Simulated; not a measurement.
# Cu3P2: from a guess to a relaxed structure, part 3 of 3

Where does this trial cell of Cu3P2 go when cell and atoms are let free?

DFT PBE, scalar-relativistic, plane waves, PAW.

**6. Second relaxation, mesh chosen anew**

input.yaml

```yaml
crystal:
  lattice:
    - [4.3576467433, 0.0, 0.0]
    - [0.0, 4.3576467433, 0.0]
    - [0.0, 0.0, 4.3576467433]
  atoms:
    - { symbol: Cu, position: [0.0, 0.5, 0.5] }
    - { symbol: Cu, position: [0.5, 0.0, 0.5] }
    - { symbol: Cu, position: [0.5, 0.5, 0.0] }
    - { symbol: P, position: [0.5, 0.5, 0.5] }
    - { symbol: P, position: [0.0, 0.0, 0.0] }
basis:
  ecutwfc: 420
kpoints:
  mp_grid: { grid: [10, 10, 10] }
hamiltonian:
  xc: pbe
scf:
  occupations: { method: gaussian, width: 0.1 }
output:
  forces: true
  stress: true
  eigenvalues: true
relax:
  adjacent_minimum: "off"
  f_tol: 0.01
  max_steps: 80
  cell: { stress_tol: 0.05 }
```

Started as:

```bash
> dft run input.yaml --threads 1 --pin off --max-ram 2048MiB --backend cpu --events-out ev --progress --plain --runs-dir out
```

What it wrote (excerpt; [...] marks lines left out):

```text
Warning: RAYON_NUM_THREADS=1 ignored (pool sized by the plan → 1); use --threads N
[...]
Pseudopotentials: kind: paw
Pseudopotential: Cu, paw, valence charge 19, recommended cutoff 420 eV (normal), Cu.paw
Pseudopotential: P, paw, valence charge 5, recommended cutoff 420 eV (normal), P.paw
Functional definition: PBE
[...]
Crystal: 5 atoms, lattice volume = 82.748 Å³
[...]
  cell:  # Å, volume = 82.7477 Å³
    - [4.3576467433, 0.0, 0.0]
    - [0.0, 4.3576467433, 0.0]
    - [0.0, 0.0, 4.3576467433]
  atoms:
    - { symbol: Cu, position: [0.0, 0.5000000000000001, 0.5000000000000001] }
    - { symbol: Cu, position: [0.5000000000000001, 0.0, 0.5000000000000001] }
    - { symbol: Cu, position: [0.5000000000000001, 0.5000000000000001, 0.0] }
    - { symbol: P, position: [0.5000000000000001, 0.5000000000000001, 0.5000000000000001] }
    - { symbol: P, position: [0.0, 0.0, 0.0] }
```

Run time: 22 s. Hardware: 1 thread of Intel Xeon Platinum 8488C (Sapphire Rapids), shared host; peak memory 0.5 GiB.

The steps of the relaxation:

| step | E - E(step 1) (eV/cell) | largest force component (eV/Å) | pressure (GPa) | volume (Å³) |
| --- | --- | --- | --- | --- |
| 1 | 0.0000 | 0.0000 | -0.04 | 82.75 |
| 2 | 0.0000 | 0.0000 | -0.04 | 82.75 |

Step 1 is the start. Step 2 repeats the geometry before it on a plane-wave basis chosen anew for that cell, so its energy need not be comparable with the rows above.

|  | before | after | change |
| --- | --- | --- | --- |
| a (Å) | 4.358 | 4.358 | 0.0 % |
| b (Å) | 4.358 | 4.358 | 0.0 % |
| c (Å) | 4.358 | 4.358 | 0.0 % |
| volume (Å³/atom) | 16.55 | 16.55 | 0.0 % |
| shortest distance (Å) | 2.179 | 2.179 | 0.0 % |
| space group (0.01 Å) | Pm-3m | Pm-3m | same |

Forces and stress were held to the start's 48 operations: a distortion of lower symmetry was not tested.

**7. A run with other settings**

Edit input.yaml of step 6 so:

```diff
@@ -19,10 +19,7 @@
   occupations: { method: gaussian, width: 0.1 }
+  max_iter: 80
 output:
   forces: true
+  eigenvalues: true
   stress: true
-  eigenvalues: true
-relax:
-  adjacent_minimum: "off"
-  f_tol: 0.01
-  max_steps: 80
-  cell: { stress_tol: 0.05 }
+total_charge: 6
```

Started as:

```bash
> dft run input.yaml --threads 1 --pin off --max-ram 2048MiB --backend cpu --events-out ev --progress --plain --runs-dir out
```

What it wrote (excerpt; [...] marks lines left out):

```text
Warning: RAYON_NUM_THREADS=1 ignored (pool sized by the plan → 1); use --threads N
[...]
[... 4 set-up lines as earlier in the session ...]
[...]
Crystal: 5 atoms, lattice volume = 82.748 Å³
[...]
  atom   2  Cu     0.00000000    -0.00000000     0.00000000
  atom   3  Cu    -0.00000000     0.00000000     0.00000000
  atom   4  P      0.00000000     0.00000000     0.00000000
  atom   5  P     -0.00000000    -0.00000000     0.00000000
[...]
--- Stress (GPa, compression-positive) ---
       11.413347      -0.000000       0.000000
       -0.000000      11.413347       0.000000
        0.000000       0.000000      11.413347
  P = ⅓ Tr σ = 11.4133 GPa (114.133 kbar)
--- Band table (eV; the first three rows and the last of 56) ---
[...]
```

Wall time 18 s (1 thread of Intel Xeon Platinum 8488C (Sapphire Rapids), shared host); peak memory 0.47 GiB.

**8. Can this result be trusted?**

The program finished normally. Convergence says nothing about whether the input makes sense.

Look at the input: total_charge is 6. With this charge the calculation describes a differently charged system.

The way back: delete total_charge (the default then holds).

```csv
run,ending,energy change,pressure (GPa),gap (eV),force (eV/Å),cycles,time
step 6,converged,-,0.0,0.00,0.00,-,22 s
altered,converged,not comparable,11.4,0.00,0.00,16,18 s
```

After a change of charge the difference of the totals has no physical meaning; the pressure goes from 0.0 to 11.4 GPa. A charged periodic cell is neutralised by a uniform background, so its energy and pressure also depend on the cell's size.

**9. What came out**

What follows sums up all 3 parts. Changes of volume or cell count from the first structure of part 1.

| quantity | value |
| --- | --- |
| symmetry at the end (tolerance 0.05 Å) | space group Pm-3m (No. 221) |
| conventional cell | a = 4.358 Å, b = 4.358 Å, c = 4.358 Å, α = 90.00°, β = 90.00°, γ = 90.00° |
| volume | 16.55 Å³/atom |
| energy over the elements, black P | +0.55 eV/atom |
| gap on the mesh | none (metal) |

In words: The space group Pm-3m (No. 221) is kept, and the volume per atom shrinks by 12.5 % from the first guess. With a positive formation energy it can't be a ground state. No finished test with a distortion of lower symmetry is shown, so the end may be a saddle point.
